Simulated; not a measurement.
# HInOSe: molecular dynamics, part 2 of 2

The plan is to follow the molecule's vibrations and see whether its bonds hold. The start is relaxed first. Runs: 150 steps of 0.5 fs under a Langevin thermostat, set from 1000 K to 250 K by a schedule; 150 steps of 1 fs at constant energy, with velocities drawn for 200 K. SMILES of the start: [O]1[Se][InH]1.

RKS BLYP-D4/def2-SVP.

## Step 7: Run 2

150 steps of 1 fs at constant energy, with velocities drawn for 200 K, from the relaxed start.

Contents of input.yaml:

```yaml
crystal:
  periodic: [false, false, false]
  atoms:
    - { symbol: O, position_ang: [0.303669, -1.352079, 0.629026] }
    - { symbol: Se, position_ang: [1.540228, 0.148799, 1.257804] }
    - { symbol: In, position_ang: [-0.351234, 0.313786, -0.382213] }
    - { symbol: H, position_ang: [-1.492672, 0.889493, -1.504617] }
basis:
  gaussian: { orbitals: def2-SVP }
hamiltonian:
  xc: blyp
  dispersion: d4
md:
  timestep: 1.0
  n_steps: 150
  ensemble: nve
  temperature: 200.0
  initial_velocities: maxwell_boltzmann
  seed: 162918
scf:
  lower_state_search: "off"
```

Started as:

```sh
$ dft run input.yaml --threads 1 --pin off --max-ram 2048MiB --backend cpu --events-out ev --progress --plain --runs-dir out
```

Log (excerpt; [...] marks lines left out):

```text
Warning: RAYON_NUM_THREADS=1 ignored (pool sized by the plan → 1); use --threads N
[...]
Functional definition: BLYP
[...]
863 factors; their error is unknown
[...]
mean field -72575.39529599 eV, -2667.0965837579 hartree, gradient 4.0e-6 eV, S^2 0.000000; 0 other end points of the search recorded, 0 dependent functions left out
[...]
reference -72575.39559705 eV, -2667.0965948217 hartree; 32, 32 occupied and 45, 45 virtual orbitals, 863 factors
md step     0: t =     0.00 fs  T =   200.0 K  F+E_penalty+E_count = -72575.58665839 eV  E_kin = 0.051704 eV  conserved = -72575.53495439 eV  (19 SCF iters)
[...]
md step    19: t =    19.00 fs  T =   115.8 K  F+E_penalty+E_count = -72575.56488366 eV  E_kin = 0.029941 eV  conserved = -72575.53494299 eV  (21 SCF iters, 3 dispersion substeps)
[...]
md step    38: t =    38.00 fs  T =   143.1 K  F+E_penalty+E_count = -72575.57188683 eV  E_kin = 0.037004 eV  conserved = -72575.53488243 eV  (21 SCF iters, 3 dispersion substeps)
[...]
md step    57: t =    57.00 fs  T =   137.4 K  F+E_penalty+E_count = -72575.57033684 eV  E_kin = 0.035521 eV  conserved = -72575.53481618 eV  (21 SCF iters, 3 dispersion substeps)
[...]
md step    75: t =    75.00 fs  T =   148.2 K  F+E_penalty+E_count = -72575.57322905 eV  E_kin = 0.038307 eV  conserved = -72575.53492208 eV  (20 SCF iters, 3 dispersion substeps)
md step    76: t =    76.00 fs  T =   120.3 K  F+E_penalty+E_count = -72575.56581800 eV  E_kin = 0.031090 eV  conserved = -72575.53472828 eV  (21 SCF iters, 3 dispersion substeps)
```

## Step 8: The output, continued: dynamics from the start

Output, continued (excerpt; [...] marks lines left out):

```text
md step    77: t =    77.00 fs  T =    83.4 K  F+E_penalty+E_count = -72575.55598085 eV  E_kin = 0.021566 eV  conserved = -72575.53441461 eV  (21 SCF iters, 3 dispersion substeps)
[...]
md step    95: t =    95.00 fs  T =    84.1 K  F+E_penalty+E_count = -72575.55634573 eV  E_kin = 0.021740 eV  conserved = -72575.53460531 eV  (21 SCF iters, 3 dispersion substeps)
[...]
md step   113: t =   113.00 fs  T =   146.4 K  F+E_penalty+E_count = -72575.57263876 eV  E_kin = 0.037853 eV  conserved = -72575.53478543 eV  (21 SCF iters, 3 dispersion substeps)
[...]
md step   131: t =   131.00 fs  T =   125.9 K  F+E_penalty+E_count = -72575.56743544 eV  E_kin = 0.032542 eV  conserved = -72575.53489352 eV  (20 SCF iters, 3 dispersion substeps)
[...]
md step   149: t =   149.00 fs  T =   144.3 K  F+E_penalty+E_count = -72575.57226521 eV  E_kin = 0.037315 eV  conserved = -72575.53495034 eV  (21 SCF iters, 3 dispersion substeps)
[...]
md step   150: t =   150.00 fs  T =   124.8 K  F+E_penalty+E_count = -72575.56706453 eV  E_kin = 0.032260 eV  conserved = -72575.53480503 eV  (21 SCF iters, 3 dispersion substeps)
Total energy: -72575.56736524 eV, -2667.1029071861 hartree
Atom 0 at     0.282002    -1.363754     0.605769 Å, force     0.157953     0.079272     0.138486 eV/Å
Atom 1 at     1.538507     0.156290     1.254153 Å, force    -0.005491    -0.202934     0.086600 eV/Å
Atom 2 at    -0.348415     0.309292    -0.376245 Å, force     0.158673    -0.023629     0.032543 eV/Å
Atom 3 at    -1.335014     0.999798    -1.529206 Å, force    -0.311136     0.147291    -0.257629 eV/Å
Dipole moment:    -0.408052     0.519924    -0.470182 e Å
Checks for a lower state left out: stability, starts, cluster_reference, orbital_swaps, neighbouring_geometries, increment
```

Run time: 3.7 min. Hardware: 1 thread of Arm Neoverse V2, shared host; peak memory 0.1 GiB.

## Step 9: The trajectory

The trajectory, every 8 steps (energies from step 0):

```
time (fs)  T (K)  potential energy change (meV/atom)  total energy change (meV/atom)
      0.0    200                                 0.0                            0.00
      8.0    169                                 2.0                            0.01
     16.0     76                                 8.1                            0.11
     24.0     31                                11.1                            0.17
     32.0     30                                11.2                            0.19
     40.0     85                                 7.6                            0.16
     48.0    116                                 5.5                            0.10
     56.0    158                                 2.7                            0.00
     64.0    152                                 3.1                            0.01
     72.0    111                                 5.9                            0.10
     80.0     74                                 8.3                            0.15
     88.0     31                                11.1                            0.19
     96.0     51                                 9.8                            0.17
    104.0     99                                 6.7                            0.11
    112.0    169                                 2.0                            0.00
    120.0    174                                 1.7                            0.00
    128.0    110                                 5.9                            0.09
    136.0     57                                 9.4                            0.13
    144.0     30                                11.2                            0.19
    150.0    125                                 4.9                            0.04
```

time (fs), T (K) and a bar:
```
      0.0        200 ##############################
      7.0        152 ######################
     13.0         41 ##
     20.0         89 ###########
     26.0        102 #############
     33.0         43 ##
     39.0        116 ###############
     46.0        167 ########################
     52.0         75 ########
     59.0         69 #######
     65.0        148 #####################
     72.0        111 ##############
     78.0         56 #####
     85.0        101 #############
     91.0         98 ############
     98.0         43 ###
    104.0         99 ############
    111.0        168 ########################
    117.0         94 ############
    124.0         71 #######
    130.0        141 ####################
    137.0         92 ###########
    143.0         29 
    150.0        125 #################
```

Maxima of the velocity power spectrum (cm⁻¹, relative height; resolution about 440 cm⁻¹): 330 (79), 1780 (100).

## Step 10: Positions and forces

Extended XYZ, with forces in eV/Å:

```xyz
4
time_fs=19.0 T=116 dE=0.0218
O     0.301   -1.339    0.626   -0.099   -0.179   -0.061
Se    1.542    0.150    1.260    0.151    0.065    0.074
In   -0.353    0.308   -0.384    0.073    0.140    0.149
H    -1.417    1.154   -1.380   -0.125   -0.026   -0.162
4
time_fs=38.0 T=143 dE=0.0148
O     0.283   -1.357    0.613    0.096    0.135    0.034
Se    1.549    0.154    1.264   -0.132   -0.163   -0.078
In   -0.355    0.309   -0.385    0.235   -0.036    0.249
H    -1.405    1.086   -1.437   -0.199    0.065   -0.204
4
time_fs=56.0 T=158 dE=0.0107
O     0.283   -1.358    0.609    0.223    0.131    0.172
Se    1.551    0.152    1.266   -0.293   -0.186   -0.167
In   -0.356    0.313   -0.384    0.148   -0.030    0.029
H    -1.458    0.824   -1.566   -0.078    0.086   -0.035
4
time_fs=75.0 T=148 dE=0.0134
O     0.322   -1.339    0.636   -0.051   -0.138    0.008
Se    1.543    0.143    1.261   -0.062    0.147   -0.063
In   -0.355    0.318   -0.385    0.265   -0.132    0.175
H    -1.513    0.673   -1.558   -0.152    0.124   -0.120
4
time_fs=94.0 T=116 dE=0.0218
O     0.349   -1.347    0.663   -0.343   -0.087   -0.274
Se    1.532    0.140    1.254    0.185    0.327    0.045
In   -0.351    0.320   -0.385    0.366   -0.329    0.456
H    -1.567    0.750   -1.456   -0.209    0.088   -0.227
4
time_fs=112.0 T=169 dE=0.0082
O     0.316   -1.371    0.641   -0.054    0.210   -0.123
Se    1.529    0.149    1.250    0.124   -0.032    0.075
In   -0.345    0.316   -0.379    0.009   -0.220    0.186
H    -1.559    0.858   -1.421   -0.079    0.042   -0.139
4
time_fs=131.0 T=126 dE=0.0192
O     0.271   -1.366    0.599    0.308   -0.039    0.273
Se    1.532    0.158    1.249    0.084   -0.268    0.148
In   -0.341    0.309   -0.372   -0.203    0.198   -0.238
H    -1.435    0.935   -1.480   -0.189    0.110   -0.183
4
time_fs=150.0 T=125 dE=0.0196
O     0.282   -1.364    0.606    0.158    0.079    0.139
Se    1.538    0.156    1.254   -0.005   -0.203    0.087
In   -0.348    0.309   -0.376    0.159   -0.024    0.033
H    -1.335    1.000   -1.529   -0.311    0.147   -0.258
```

Reading of run 2. The temperature starts at 200 K and averages 96 K in the second half, where it ranges from 28 to 174 K. About half is expected from a start at a minimum: kinetic energy passes into potential energy until both shares match. The total energy strays from its start by at most 0.21 meV/atom, 3.3 % of the mean kinetic energy, fair for a step of 1 fs. The bonding pattern survives the run.

## Step 11: What came out

This closing draws on all 2 parts.

```
                                 quantity                                    value
                  relaxation of the start                  6 moves, 0.159 eV lower
                            run 1: length                      150 steps of 0.5 fs
  run 1: temperature, first and last step                            750 and 457 K
          run 1: temperature, second half           mean 756 K, from 422 to 1130 K
     run 1: potential energy, second half  +52 meV/atom from this run's first step
            run 1: bonds formed or broken                                        0
                            run 2: length                        150 steps of 1 fs
  run 2: temperature, first and last step                            200 and 125 K
          run 2: temperature, second half              mean 96 K, from 28 to 174 K
     run 2: potential energy, second half   +7 meV/atom from this run's first step
run 2: largest change of the total energy                            0.21 meV/atom
            run 2: bonds formed or broken                                        0
```

**Reading.** Mean temperatures of the second halves: 756 K, 96 K. No bond formed or broke in any run. A run of 150 fs with 4 atoms shows the motion but fixes no equilibrium value. The nuclei move classically, without zero-point motion, which matters most for hydrogen.
